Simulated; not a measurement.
# Al2Si3N: from a guess to a relaxed structure, part 3 of 4

Where does this trial cell of Al2Si3N go when cell and atoms are let free?

DFT PBE, scalar-relativistic, plane waves, PAW. The steps go on from the part before.

### Step 5. Full relaxation

The end of the coarse run is made exact in the group found at a tolerance of 0.06 Å and reduced to its primitive cell.

The input, input.yaml:

```yaml
crystal:
  lattice:
    - [4.7666304324, 0.0, 0.0]
    - [-2.3833152162, 4.1280230449, 0.0]
    - [0.0, 0.0, 4.7802958651]
  atoms:
    - { symbol: Al, position: [0.3333333333, 0.6666666667, 0.0] }
    - { symbol: Al, position: [0.6666666667, 0.3333333333, 0.0] }
    - { symbol: Si, position: [0.5, 0.0, 0.5] }
    - { symbol: Si, position: [0.0, 0.5, 0.5] }
    - { symbol: Si, position: [0.5, 0.5, 0.5] }
    - { symbol: "N", position: [0.0, 0.0, 0.0], spin: 1.07 }
basis:
  ecutwfc: 420
kpoints:
  mp_grid: { grid: [12, 12, 8] }
hamiltonian:
  xc: pbe
scf:
  occupations: { method: gaussian, width: 0.1 }
output:
  forces: true
  stress: true
  eigenvalues: true
  populations: true
magnetization:
  spin_polarized: true
relax:
  adjacent_minimum: "off"
  f_tol: 0.01
  max_steps: 80
  cell: { stress_tol: 0.05 }
```

On the command line:

```
dft run input.yaml --threads 1 --pin off --max-ram 2560MiB --backend cpu --events-out ev --progress --plain --runs-dir out
```

Standard output:

```text
Warning: RAYON_NUM_THREADS=1 ignored (pool sized by the plan → 1); use --threads N
[... 10 set-up lines as earlier in the session ...]
Crystal: 6 atoms, lattice volume = 94.061 Å³
Basis set: ecut = 420 eV, 1797 PW (Γ), exchange–correlation on 64×64×64 points (8 copies of the dense FFT grid, shifted against one another)
Bands: 19, of which v1, the nominal top of the filled ones, is band 12 counted from 1 (11 counted from 0)
Symmetry: 24 space group operations
Space group: P6/mmm (ITA 191), of the structure as read, at distance tolerance 4.5e-5 Å
Magnetic group: BNS 191.233 (UNI 1463), of the structure as read, at distance tolerance 4.5e-5 Å
k-points: 95 of 1152
[... 7 set-up lines as earlier in the session ...]
Initial density: superposition of atomic densities (chi_scale 0.1, normalization cell, long waves kept (reshape's long-wave potential 0.07 eV rms))
Starting moments: Σ|m| = 1.07 μB on 1 of 6 sites
[... 2 set-up lines as earlier in the session ...]
SCF iter   1: F=—  HF=-3362.619892 eV  |F-HF|=—  |Δ(HF+E_count)|=         —  Δρ=5.00e-2 (↑5.00e-2 ↓3.83e-2)  dr2=1.53e1  dr2_m=4.92e-2  M=0.835 μB ∫|m|=0.906 μB  β_m=0.30  ethr=3.10e-3  ⟨swp⟩=6.6  Hψ=22659  notcnv=0
preconditioner: auto → Kerker (q_TF=auto, 2.157 Å⁻¹)  [metal: Δε(μ)=0.004 eV  Ē_g=8.262 eV  σ=0.100 eV  W_gap=0.02  n_scr=20 (ndim 8)  ℏωp=18.4 eV  f_vac=0.000  D(μ)=3.84/eV (n_scr^D=28)]
spin=Collinear: Kerker preconditioning applied to the charge; magnetization (m = ρ↑ − ρ↓) channel mixes plain (no charge-response kernel on spin).
SCF iter   2: F=—  HF=-3361.173963 eV  |F-HF|=—  |Δ(HF+E_count)|=    1.45e0  Δρ=1.75e-2 (↑1.75e-2 ↓1.53e-2)  dr2=1.17e0  dr2_m=4.28e-2  M=0.918 μB ∫|m|=0.983 μB  β_m=0.30  ethr=3.10e-3  ⟨swp⟩=2.9  Hψ=8809  notcnv=0  defer=359
SCF iter   3: F=—  HF=-3361.042958 eV  |F-HF|=—  |Δ(HF+E_count)|=   1.31e-1  Δρ=1.17e-2 (↑1.17e-2 ↓1.08e-2)  dr2=5.99e-1  dr2_m=3.89e-2  M=0.994 μB ∫|m|=1.052 μB  β_m=1.00  ethr=3.10e-3  ⟨swp⟩=2.0  Hψ=5081  notcnv=0  defer=357
SCF iter   4: F=—  HF=-3360.920770 eV  |F-HF|=—  |Δ(HF+E_count)|=   1.22e-1  Δρ=3.77e-3 (↑2.84e-3 ↓3.77e-3)  dr2=2.89e-2  dr2_m=4.98e-3  M=0.971 μB ∫|m|=1.044 μB  β_m=0.30  ethr=2.61e-3  ⟨swp⟩=2.5  Hψ=6319  notcnv=0  defer=366
SCF iter   5: F=—  HF=-3360.925058 eV  |F-HF|=—  |Δ(HF+E_count)|=   4.29e-3  Δρ=2.95e-3 (↑2.03e-3 ↓2.95e-3)  dr2=1.30e-2  dr2_m=3.51e-3  M=0.965 μB ∫|m|=1.039 μB  β_m=0.30  ethr=1.25e-4  ⟨swp⟩=1.3  Hψ=4969  notcnv=0  defer=366
Mixer restart at iter 5: flushing history
spin-set hold released at iteration 5 (site moments contracting): the magnetisation degrees of freedom join the quasi-Newton model from the next iteration; the mixer history was flushed
SCF iter   6: F=—  HF=-3360.928651 eV  |F-HF|=—  |Δ(HF+E_count)|=   3.59e-3  Δρ=2.44e-3 (↑1.71e-3 ↓2.44e-3)  dr2=8.51e-3  dr2_m=2.55e-3  M=0.965 μB ∫|m|=1.038 μB  β_m=0.63  ethr=5.64e-5  ⟨swp⟩=1.0  Hψ=3235  notcnv=0  defer=366
SCF iter   7: F=—  HF=-3360.935458 eV  |F-HF|=—  |Δ(HF+E_count)|=   6.81e-3  Δρ=1.38e-3 (↑8.93e-4 ↓1.38e-3)  dr2=5.51e-3  dr2_m=2.06e-4  M=0.953 μB ∫|m|=1.024 μB  β_m=0.56  ethr=3.70e-5  ⟨swp⟩=2.0  Hψ=5381  notcnv=0  defer=366
SCF iter   8: F=—  HF=-3360.935113 eV  |F-HF|=—  |Δ(HF+E_count)|=   3.45e-4  Δρ=4.35e-4 (↑4.35e-4 ↓3.63e-4)  dr2=8.20e-4  dr2_m=7.10e-5  M=0.957 μB ∫|m|=1.026 μB  β_m=0.74  ethr=2.40e-5  ⟨swp⟩=1.8  Hψ=4140  notcnv=0  defer=366
SCF iter   9: F=—  HF=-3360.935257 eV  |F-HF|=—  |Δ(HF+E_count)|=   1.44e-4  Δρ=1.85e-4 (↑1.85e-4 ↓8.65e-5)  dr2=5.61e-5  dr2_m=1.04e-5  M=0.952 μB ∫|m|=1.019 μB  β_m=0.87  ethr=3.56e-6  ⟨swp⟩=2.2  Hψ=5311  notcnv=0  defer=366
SCF iter  10: F=—  HF=-3360.935271 eV  |F-HF|=—  |Δ(HF+E_count)|=   1.47e-5  Δρ=9.39e-5 (↑4.80e-5 ↓9.39e-5)  dr2=7.90e-6  dr2_m=3.81e-6  M=0.949 μB ∫|m|=1.015 μB  β_m=0.93  ethr=2.44e-7  ⟨swp⟩=2.1  Hψ=5487  notcnv=0  defer=366
SCF iter  11: F=—  HF=-3360.935278 eV  |F-HF|=—  |Δ(HF+E_count)|=   6.14e-6  Δρ=3.54e-5 (↑1.37e-5 ↓3.54e-5)  dr2=1.47e-6  dr2_m=4.82e-7  M=0.947 μB ∫|m|=1.013 μB  β_m=0.97  ethr=3.43e-8  ⟨swp⟩=2.0  Hψ=5383  notcnv=0  defer=366
SCF iter  12: F=—  HF=-3360.935278 eV  |F-HF|=—  |Δ(HF+E_count)|=   5.20e-7  Δρ=5.38e-6 (↑5.38e-6 ↓4.89e-6)  dr2=1.49e-8  dr2_m=2.11e-8  M=0.946 μB ∫|m|=1.012 μB  β_m=0.98  ethr=4.35e-10  ⟨swp⟩=9.7  Hψ=19091  notcnv=0
iter 13 did not close the SCF: its close was put off until two iterations running show no level that it waits for move by more than its bar (scf_convergence_deferred on its scf_iter line)
SCF iter  13: F=-3360.935278 eV  HF=-3360.935278 eV  |F-HF|=1.71e-9  |Δ(HF+E_count)|=   3.17e-8  Δρ=1.38e-6 (↑1.38e-6 ↓1.23e-6)  dr2=1.74e-9  dr2_m=1.25e-9  M=0.946 μB ∫|m|=1.012 μB  β_m=0.99  ethr=6.50e-11  ⟨swp⟩=4.0  Hψ=9667  notcnv=0
SCF iter  14: F=-3360.935278 eV  HF=-3360.935278 eV  |F-HF|=5.32e-11  |Δ(HF+E_count)|=   3.06e-9  Δρ=2.11e-7 (↑1.38e-7 ↓2.11e-7)  dr2=1.02e-10  dr2_m=1.09e-11  M=0.946 μB ∫|m|=1.012 μB  ethr=7.57e-12  ⟨swp⟩=1.0  Hψ=9834  notcnv=0
SCF 1 converged in 14 iterations: F = -3360.935278 eV  dr2 = 1.02e-10
relax step   1: F+E_penalty+E_count = -3360.93527817 eV  Δ(F+E_penalty+E_count) = +0.000e0 eV  max|allowed force component| = 3.701e-17 eV/Å  Δτ_max = 0.0000 Å  P = -0.107 GPa  Ω = 94.061 Å³  (14 SCF iters, dr2 threshold 1.00e-7 eV, accepted)
Crystal: 6 atoms, lattice volume = 94.106 Å³
Basis set: ecut = 420 eV, 1799 PW (Γ), exchange–correlation on 64×64×64 points (8 copies of the dense FFT grid, shifted against one another)
Initial density: handed on by an earlier stage of this run
Starting moments: Σ|m| = 1.07 μB on 1 of 6 sites; this step starts from the density that it was given
Initial wavefunctions: those handed on with the density
iter 1 solved again at ethr=5.21e-7 eV; its pass at ethr=3.10e-3 eV (dr2=1.20e-4 eV) is discarded
SCF iter   1: F=—  HF=-3360.936306 eV  |F-HF|=—  |Δ(HF+E_count)|=         —  Δρ=2.74e-4 (↑1.91e-4 ↓2.74e-4)  dr2=1.35e-4  dr2_m=2.47e-5  M=0.936 μB ∫|m|=1.004 μB  β_m=0.30  ethr=5.21e-7  ⟨swp⟩=2.0  Hψ=22371  notcnv=0
preconditioner: auto → Kerker (q_TF=auto, 2.157 Å⁻¹)  [metal: Δε(μ)=0.006 eV  Ē_g=8.236 eV  σ=0.100 eV  W_gap=0.03  n_scr=20 (ndim 8)  ℏωp=18.4 eV  f_vac=0.000  D(μ)=2.68/eV (n_scr^D=20)]
spin=Collinear: Kerker preconditioning applied to the charge; magnetization (m = ρ↑ − ρ↓) channel mixes plain (no charge-response kernel on spin).
SCF iter   2: F=—  HF=-3360.936302 eV  |F-HF|=—  |Δ(HF+E_count)|=   3.78e-6  Δρ=2.00e-4 (↑1.83e-4 ↓2.00e-4)  dr2=6.73e-5  dr2_m=1.83e-5  M=0.935 μB ∫|m|=1.003 μB  β_m=0.65  ethr=5.21e-7  ⟨swp⟩=1.0  Hψ=3610  notcnv=0
SCF iter   3: F=—  HF=-3360.936321 eV  |F-HF|=—  |Δ(HF+E_count)|=   1.97e-5  Δρ=2.20e-4 (↑5.81e-5 ↓2.20e-4)  dr2=1.28e-4  dr2_m=7.04e-6  M=0.930 μB ∫|m|=0.998 μB  β_m=0.53  ethr=2.93e-7  ⟨swp⟩=2.2  Hψ=5789  notcnv=0
SCF iter   4: F=—  HF=-3360.936312 eV  |F-HF|=—  |Δ(HF+E_count)|=   9.04e-6  Δρ=5.87e-5 (↑5.87e-5 ↓5.68e-5)  dr2=2.95e-6  dr2_m=2.50e-6  M=0.929 μB ∫|m|=0.997 μB  β_m=0.77  ethr=2.93e-7  ⟨swp⟩=1.7  Hψ=4179  notcnv=0
iter 5 did not close the SCF: its close was put off for a magnetic moment that had not settled (scf_convergence_deferred on its scf_iter line)
SCF iter   5: F=-3360.936315 eV  HF=-3360.936315 eV  |F-HF|=2.59e-8  |Δ(HF+E_count)|=   2.22e-6  Δρ=1.41e-5 (↑1.18e-5 ↓1.41e-5)  dr2=1.61e-7  dr2_m=1.25e-7  M=0.927 μB ∫|m|=0.995 μB  β_m=0.88  ethr=2.39e-9  ⟨swp⟩=3.3  Hψ=14230  notcnv=0
iter 6 did not close the SCF: its close was put off for a magnetic moment that had not settled (scf_convergence_deferred on its scf_iter line)
SCF iter   6: F=-3360.936315 eV  HF=-3360.936315 eV  |F-HF|=6.14e-9  |Δ(HF+E_count)|=   1.61e-7  Δρ=5.18e-6 (↑5.18e-6 ↓4.03e-6)  dr2=3.57e-8  dr2_m=1.30e-8  M=0.927 μB ∫|m|=0.995 μB  β_m=0.94  ethr=7.01e-10  ⟨swp⟩=1.9  Hψ=11037  notcnv=0
SCF iter   7: F=-3360.936315 eV  HF=-3360.936315 eV  |F-HF|=8.91e-11  |Δ(HF+E_count)|=   2.29e-8  Δρ=1.01e-6 (↑8.56e-7 ↓1.01e-6)  dr2=1.26e-9  dr2_m=5.93e-10  M=0.927 μB ∫|m|=0.994 μB  ethr=1.55e-10  ⟨swp⟩=1.2  Hψ=10203  notcnv=0
SCF 2 converged in 7 iterations: F = -3360.936315 eV  dr2 = 1.26e-9
relax step   2: F+E_penalty+E_count = -3360.93631480 eV  Δ(F+E_penalty+E_count) = -1.037e-3 eV  max|allowed force component| = 1.079e-16 eV/Å  Δτ_max = 0.0000 Å  P = -0.111 GPa  Ω = 94.106 Å³  energy of the carried Pulay correction = -4.940e-5 eV  (7 SCF iters, dr2 threshold 5.49e-7 eV, accepted)
Crystal: 6 atoms, lattice volume = 93.874 Å³
iter 1 solved again at ethr=1.39e-6 eV; its pass at ethr=3.10e-3 eV (dr2=3.20e-4 eV) is discarded
SCF iter   1: F=—  HF=-3360.937064 eV  |F-HF|=—  |Δ(HF+E_count)|=         —  Δρ=4.35e-4 (↑4.35e-4 ↓4.07e-4)  dr2=4.27e-4  dr2_m=7.88e-5  M=0.909 μB ∫|m|=0.981 μB  β_m=0.30  ethr=1.39e-6  ⟨swp⟩=2.0  Hψ=22457  notcnv=0
preconditioner: auto → Kerker (q_TF=auto, 2.158 Å⁻¹)  [metal: Δε(μ)=0.005 eV  Ē_g=8.251 eV  σ=0.100 eV  W_gap=0.03  n_scr=20 (ndim 8)  ℏωp=18.4 eV  f_vac=0.000  D(μ)=2.70/eV (n_scr^D=20)]
spin=Collinear: Kerker preconditioning applied to the charge; magnetization (m = ρ↑ − ρ↓) channel mixes plain (no charge-response kernel on spin).
SCF iter   2: F=—  HF=-3360.937050 eV  |F-HF|=—  |Δ(HF+E_count)|=   1.41e-5  Δρ=3.85e-4 (↑3.15e-4 ↓3.85e-4)  dr2=2.11e-4  dr2_m=6.61e-5  M=0.906 μB ∫|m|=0.978 μB  β_m=0.65  ethr=1.39e-6  ⟨swp⟩=1.0  Hψ=3610  notcnv=0
SCF iter   3: F=—  HF=-3360.937111 eV  |F-HF|=—  |Δ(HF+E_count)|=   6.16e-5  Δρ=3.56e-4 (↑3.56e-4 ↓1.02e-4)  dr2=2.01e-4  dr2_m=2.17e-5  M=0.899 μB ∫|m|=0.972 μB  β_m=0.59  ethr=9.16e-7  ⟨swp⟩=2.2  Hψ=5782  notcnv=0
SCF iter   4: F=—  HF=-3360.937111 eV  |F-HF|=—  |Δ(HF+E_count)|=   7.79e-7  Δρ=1.56e-4 (↑8.56e-5 ↓1.56e-4)  dr2=2.46e-5  dr2_m=1.15e-5  M=0.894 μB ∫|m|=0.967 μB  β_m=0.80  ethr=8.75e-7  ⟨swp⟩=1.6  Hψ=4121  notcnv=0
SCF iter   5: F=—  HF=-3360.937120 eV  |F-HF|=—  |Δ(HF+E_count)|=   9.14e-6  Δρ=3.41e-5 (↑3.41e-5 ↓3.41e-5)  dr2=7.45e-7  dr2_m=9.19e-7  M=0.891 μB ∫|m|=0.963 μB  β_m=0.90  ethr=1.07e-7  ⟨swp⟩=2.3  Hψ=5748  notcnv=0
iter 6 did not close the SCF: its close was put off for a magnetic moment that had not settled (scf_convergence_deferred on its scf_iter line)
SCF iter   6: F=-3360.937121 eV  HF=-3360.937121 eV  |F-HF|=3.39e-8  |Δ(HF+E_count)|=   1.04e-6  Δρ=7.08e-6 (↑5.99e-6 ↓7.08e-6)  dr2=4.99e-8  dr2_m=2.82e-8  M=0.890 μB ∫|m|=0.962 μB  β_m=0.95  ethr=9.25e-10  ⟨swp⟩=6.3  Hψ=16688  notcnv=0
SCF iter   7: F=-3360.937121 eV  HF=-3360.937121 eV  |F-HF|=1.52e-9  |Δ(HF+E_count)|=   6.16e-8  Δρ=1.34e-6 (↑1.04e-6 ↓1.34e-6)  dr2=1.66e-9  dr2_m=9.80e-10  M=0.890 μB ∫|m|=0.962 μB  ethr=2.17e-10  ⟨swp⟩=2.0  Hψ=10933  notcnv=0
SCF 3 converged in 7 iterations: F = -3360.937121 eV  dr2 = 1.66e-9
relax step   3: F+E_penalty+E_count = -3360.93712078 eV  Δ(F+E_penalty+E_count) = -8.060e-4 eV  max|allowed force component| = 2.220e-16 eV/Å  Δτ_max = 0.0000 Å  P = +0.175 GPa  Ω = 93.874 Å³  energy of the carried Pulay correction = +1.161e-4 eV  (7 SCF iters, dr2 threshold 2.13e-7 eV, accepted)
[... 15 lines left out ...]
relax step   4: F+E_penalty+E_count = -3360.93692532 eV  Δ(F+E_penalty+E_count) = +1.955e-4 eV  max|allowed force component| = 2.776e-17 eV/Å  Δτ_max = 0.0000 Å  P = -0.099 GPa  Ω = 94.184 Å³  energy of the carried Pulay correction = -1.372e-4 eV  (7 SCF iters, dr2 threshold 8.27e-8 eV, accepted)
[... 10 lines left out ...]
relax step   5: F+E_penalty+E_count = -3360.93706810 eV  Δ(F+E_penalty+E_count) = -1.428e-4 eV  max|allowed force component| = 8.943e-17 eV/Å  Δτ_max = 0.0000 Å  P = -0.001 GPa  Ω = 94.067 Å³  energy of the carried Pulay correction = -4.005e-5 eV  (5 SCF iters, dr2 threshold 4.35e-8 eV, accepted)
Basis set: ecut = 420 eV, 1799 PW (Γ), exchange–correlation on 64×64×72 points (8 copies of the dense FFT grid, shifted against one another)
Initial wavefunctions: pseudopotential atomic-orbital guess (no wavefunctions were taken with the density)
iter 1 solved again at ethr=4.52e-6 eV; its pass at ethr=3.10e-3 eV (dr2=1.04e-3 eV) is discarded
SCF iter   1: F=—  HF=-3360.937142 eV  |F-HF|=—  |Δ(HF+E_count)|=         —  Δρ=1.38e-5 (↑1.38e-5 ↓7.95e-6)  dr2=6.37e-8  dr2_m=2.88e-8  M=0.892 μB ∫|m|=0.965 μB  β_m=0.30  ethr=4.52e-6  ⟨swp⟩=2.2  Hψ=29422  notcnv=0
eigensolver tolerance schedule: the retry pair's looser diagonalisation over-reported the residual by 16308.84 of it (diagonalisation noise at an unbounded share of the residual, at the tolerance the schedule requests for it); recorded, not acted on — ethr = c·dr2/N_el stays at c = 1.0e-1
spin=Collinear: Kerker preconditioning applied to the charge; magnetization (m = ρ↑ − ρ↓) channel mixes plain (no charge-response kernel on spin).
SCF iter   2: F=—  HF=-3360.937144 eV  |F-HF|=—  |Δ(HF+E_count)|=   1.84e-6  Δρ=9.85e-6 (↑9.85e-6 ↓5.61e-6)  dr2=2.54e-8  dr2_m=1.47e-8  M=0.892 μB ∫|m|=0.965 μB  β_m=0.56  ethr=2.77e-10  ⟨swp⟩=3.1  Hψ=7743  notcnv=0
SCF iter   3: F=—  HF=-3360.937145 eV  |F-HF|=—  |Δ(HF+E_count)|=   1.16e-6  Δρ=2.56e-6 (↑2.56e-6 ↓2.18e-6)  dr2=1.11e-8  dr2_m=1.10e-9  M=0.892 μB ∫|m|=0.965 μB  β_m=0.58  ethr=1.11e-10  ⟨swp⟩=2.0  Hψ=5763  notcnv=0
SCF iter   4: F=—  HF=-3360.937145 eV  |F-HF|=—  |Δ(HF+E_count)|=   5.95e-8  Δρ=1.21e-6 (↑1.21e-6 ↓1.04e-6)  dr2=5.92e-9  dr2_m=1.03e-10  M=0.892 μB ∫|m|=0.965 μB  β_m=0.51  ethr=4.82e-11  ⟨swp⟩=2.2  Hψ=5570  notcnv=0
SCF iter   5: F=—  HF=-3360.937145 eV  |F-HF|=—  |Δ(HF+E_count)|=   1.48e-7  Δρ=9.02e-7 (↑5.48e-7 ↓9.02e-7)  dr2=2.34e-9  dr2_m=1.18e-10  M=0.892 μB ∫|m|=0.964 μB  β_m=0.75  ethr=2.57e-11  ⟨swp⟩=1.4  Hψ=3987  notcnv=0
SCF iter   6: F=—  HF=-3360.937145 eV  |F-HF|=—  |Δ(HF+E_count)|=   1.84e-9  Δρ=2.05e-7 (↑2.05e-7 ↓1.54e-7)  dr2=1.31e-10  dr2_m=6.16e-12  M=0.892 μB ∫|m|=0.964 μB  β_m=0.88  ethr=1.02e-11  ⟨swp⟩=2.3  Hψ=5599  notcnv=0
SCF iter   7: F=-3360.937145 eV  HF=-3360.937145 eV  |F-HF|=2.91e-11  |Δ(HF+E_count)|=  9.55e-12  Δρ=1.11e-7 (↑1.11e-7 ↓9.25e-8)  dr2=4.57e-11  dr2_m=1.69e-12  M=0.892 μB ∫|m|=0.964 μB  ethr=1.00e-12  ⟨swp⟩=4.1  Hψ=10452  notcnv=0
SCF 6 converged in 7 iterations: F = -3360.937145 eV  dr2 = 4.57e-11
relax step   6: F+E_penalty+E_count = -3360.93714482 eV  Δ(F+E_penalty+E_count) = -7.672e-5 eV  max|allowed force component| = 7.401e-17 eV/Å  Δτ_max = 0.0000 Å  P = +0.000 GPa  Ω = 94.067 Å³  stress off target by 1.35e-2 GPa  SCF on the basis re-selected at this cell (its energy is not comparable with the rows above)  (7 SCF iters)
basis re-selected at this cell: Δ(F+E_penalty+E_count) = -7.672e-5 eV, ΔP = +0.002 GPa vs the last step (what re-selecting the basis moved, of the pressure what is left beyond the Pulay correction that the steps carried, after the strain that the cell walked since its last selection, with what the two solves' SCF thresholds leave and, on support functions, any second-order correction that the steps lacked; it is no measure of the basis error at this ecutwfc). The dense FFT grid was sized anew with the basis: this SCF ran on 32×32×36 points, the steps before it on 32×32×32, so part of this shift can come from that change (see relax.cell in the input reference). This SCF's stress stands 1.35e-2 GPa from its target on what of the cell is left free (relax.cell.stress_tol is 5.00e-2 GPa) and its largest allowed force component is 7.40e-17 eV/Å (relax.f_tol is 1.00e-2 eV/Å): within both
SCF converged after 7 iterations
Magnetization: 0.8923 μB (11.9462 up, 11.0538 down)
Absolute magnetization: 0.9648 μB (∫|ρ↑−ρ↓|, with the PAW one-centre terms)
Spin contamination: 0.0845 ħ² per cell (⟨S²⟩ above its minimum at these occupations)
Per-site moments (μB) at R_I (Å): [(-0.004377391098121826, 1.1310901016851083), (-0.004377391098121849, 1.131090101685108), (0.009335087080477618, 0.979552762028428), (0.009335087080477623, 0.9795527620284278), (0.009335087080477636, 0.9795527620284278), (0.8126547718916781, 1.131090101685108)]
Free energy (F): -3360.937145 eV
Harris-Foulkes:  -3360.937145 eV  (|F-HF|=2.91e-11)
Internal energy: -3360.923709 eV  (E = F + TS)
E sigma→0 (E₀):  -3360.930427 eV
Entropy (-TS):   -0.013436 eV (-2.239 meV/atom)
Fermi energy:    7.378786 eV
--- Per-component energies (eV) ---
  E_band       = 49.835178
  E_kinetic    = 289.332169
  E_local      = -248.576713  (includes V_loc(G=0)·N_el)
  E_nonlocal   = 145.134367
  E_hartree    = 83.798380
  E_xc         = -303.901471
  E_vxc        = -272.764941  (∫ρ·V_xc dr)
  E_paw        = -2597.455343  (= ΣΔE_a)
  E_vpaw       = -30.886560  (= ΣTr[D̂ρ^β])
  E_aug_tail   = 0.000098  (compensation charges beyond the density's cutoff)
  E_ewald      = -729.255195
  E_smearing   = -0.013436  (= −TS)
  E_closure    = -0.000000  (closes the sum)
  Σ components = -3360.937145   (vs F -3360.937145, Δ=0.00e0)
--- Forces (eV/Å), atoms counted from 1 ---
  atom   1  Al     0.00000000    -0.00000000     0.00000000
  atom   2  Al     0.00000000     0.00000000     0.00000000
  atom   3  Si     0.00000000    -0.00000000     0.00000000
  atom   4  Si     0.00000000    -0.00000000     0.00000000
  atom   5  Si     0.00000000    -0.00000000     0.00000000
  atom   6  N      0.00000000     0.00000000     0.00000000
  max |Σ_I F_I| component: 9.25e-18 eV/Å
--- Stress (GPa, compression-positive) ---
       -0.006337      -0.000000       0.000000
       -0.000000      -0.006337       0.000000
        0.000000       0.000000       0.013541
  P = ⅓ Tr σ = 0.0003 GPa (0.003 kbar)
--- Band table (eV; the first three rows and the last of 190) ---
  k-point 0 ↑: bands = ["-6.4445", "-4.3689", "0.6396", "1.6342", "2.8142", "2.8142", "3.2876", "3.7919", "3.7919", "6.2688", "6.5284", "6.5284", "8.5021", "8.8660", "8.8660", "9.4393", "9.4393", "10.3183", "10.5526"]
  k-point 1 ↑: bands = ["-6.3914", "-4.4229", "0.6713", "1.1469", "2.8850", "2.8850", "3.8637", "3.8637", "3.9748", "6.2638", "6.3681", "6.3681", "7.8367", "7.8367", "7.9189", "10.6440", "10.6440", "10.6882", "11.1219"]
  k-point 2 ↑: bands = ["-6.2458", "-4.5742", "0.4929", "0.7513", "3.0827", "3.0827", "4.0754", "4.0754", "5.0045", "5.9580", "5.9580", "6.5226", "6.7754", "6.7754", "7.1054", "10.9962", "12.2362", "12.2362", "12.6022"]
  k-point 94 ↓: bands = ["-4.4947", "-2.9006", "-2.9006", "0.4618", "0.4618", "0.8494", "5.4693", "6.1977", "6.1977", "6.8481", "6.8481", "7.7810", "9.9347", "11.2638", "11.2638", "11.5466", "11.5466", "12.2052", "12.2736"]
--- Relaxed structure (5 steps of the walk, 5 accepted, 1 SCFs on fresh bases) ---
  F+E_penalty+E_count = -3360.93714482 eV   max|allowed force component| = 7.401e-17 eV/Å   (the final SCF, on the basis selected at the relaxed cell)
  cell:  # Å, volume = 94.0667 Å³
    - [4.749346724986317, 0.0, 0.0]
    - [-2.3746733624931586, 4.113054915218577, 0.0]
    - [0.0, 0.0, 4.815459597263409]
  atoms:
    - { symbol: Al, position: [0.3333333333333332, 0.6666666666666665, 0.0] }
    - { symbol: Al, position: [0.6666666666666667, 0.3333333333333332, 0.0] }
    - { symbol: Si, position: [0.49999999999999994, 3.2399318892359362e-37, 0.49999999999999994] }
    - { symbol: Si, position: [0.0, 0.49999999999999994, 0.49999999999999994] }
    - { symbol: Si, position: [0.49999999999999994, 0.49999999999999994, 0.49999999999999994] }
    - { symbol: N, position: [-1.783581905481013e-35, 8.099829723089805e-36, 0.0] }
--- Löwdin populations: 6 sites ---
  site symbol       q [e]    m [muB]
     0     Al      2.7086    -0.0219
     1     Al      2.7086    -0.0219
     2     Si      3.8977     0.0053
     3     Si      3.8977     0.0053
     4     Si      3.8977     0.0053
     5      N      5.5006     0.9232
  spilling = 0.016914 (of n_electrons = 23.000000)
```

Run time: 2.4 min. Hardware: 1 thread of Arm Neoverse V1, shared host; peak memory 0.54 GiB.

The steps of the relaxation:

| step | E - E(step 1) (eV/cell) | largest force component (eV/Å) | pressure (GPa) | volume (Å³) |
| --- | --- | --- | --- | --- |
| 1 | 0.0000 | 0.0000 | -0.11 | 94.06 |
| 2 | -0.0010 | 0.0000 | -0.11 | 94.11 |
| 3 | -0.0018 | 0.0000 | 0.18 | 93.87 |
| 4 | -0.0016 | 0.0000 | -0.10 | 94.18 |
| 5 | -0.0018 | 0.0000 | 0.00 | 94.07 |
| 6 | -0.0019 | 0.0000 | 0.00 | 94.07 |

Step 1 is the start. Step 6 repeats the geometry before it on a plane-wave basis chosen anew for that cell, so its energy need not be comparable with the rows above.

|  | before | after | change |
| --- | --- | --- | --- |
| a (Å) | 4.767 | 4.749 | -0.4 % |
| b (Å) | 4.767 | 4.749 | -0.4 % |
| c (Å) | 4.780 | 4.815 | +0.7 % |
| volume (Å³/atom) | 15.68 | 15.68 | 0.0 % |
| shortest distance (Å) | 2.383 | 2.375 | -0.4 % |
| space group (0.01 Å) | P6/mmm | P6/mmm | same |

The run keeps the 24 symmetry operations of the start, so it could not have lowered the symmetry.

Site by site:

```
atom  moment in the atom's sphere (μB)  Löwdin electrons
 Al1                              0.00              2.71
 Al2                              0.00              2.71
 Si3                              0.01              3.90
 Si4                              0.01              3.90
 Si5                              0.01              3.90
  N6                              0.81              5.50
```

The Löwdin counts miss 0.39 of the 23 electrons, which the atomic orbitals do not span, so they are no charges.

(Part 3 of 4 ends here.)
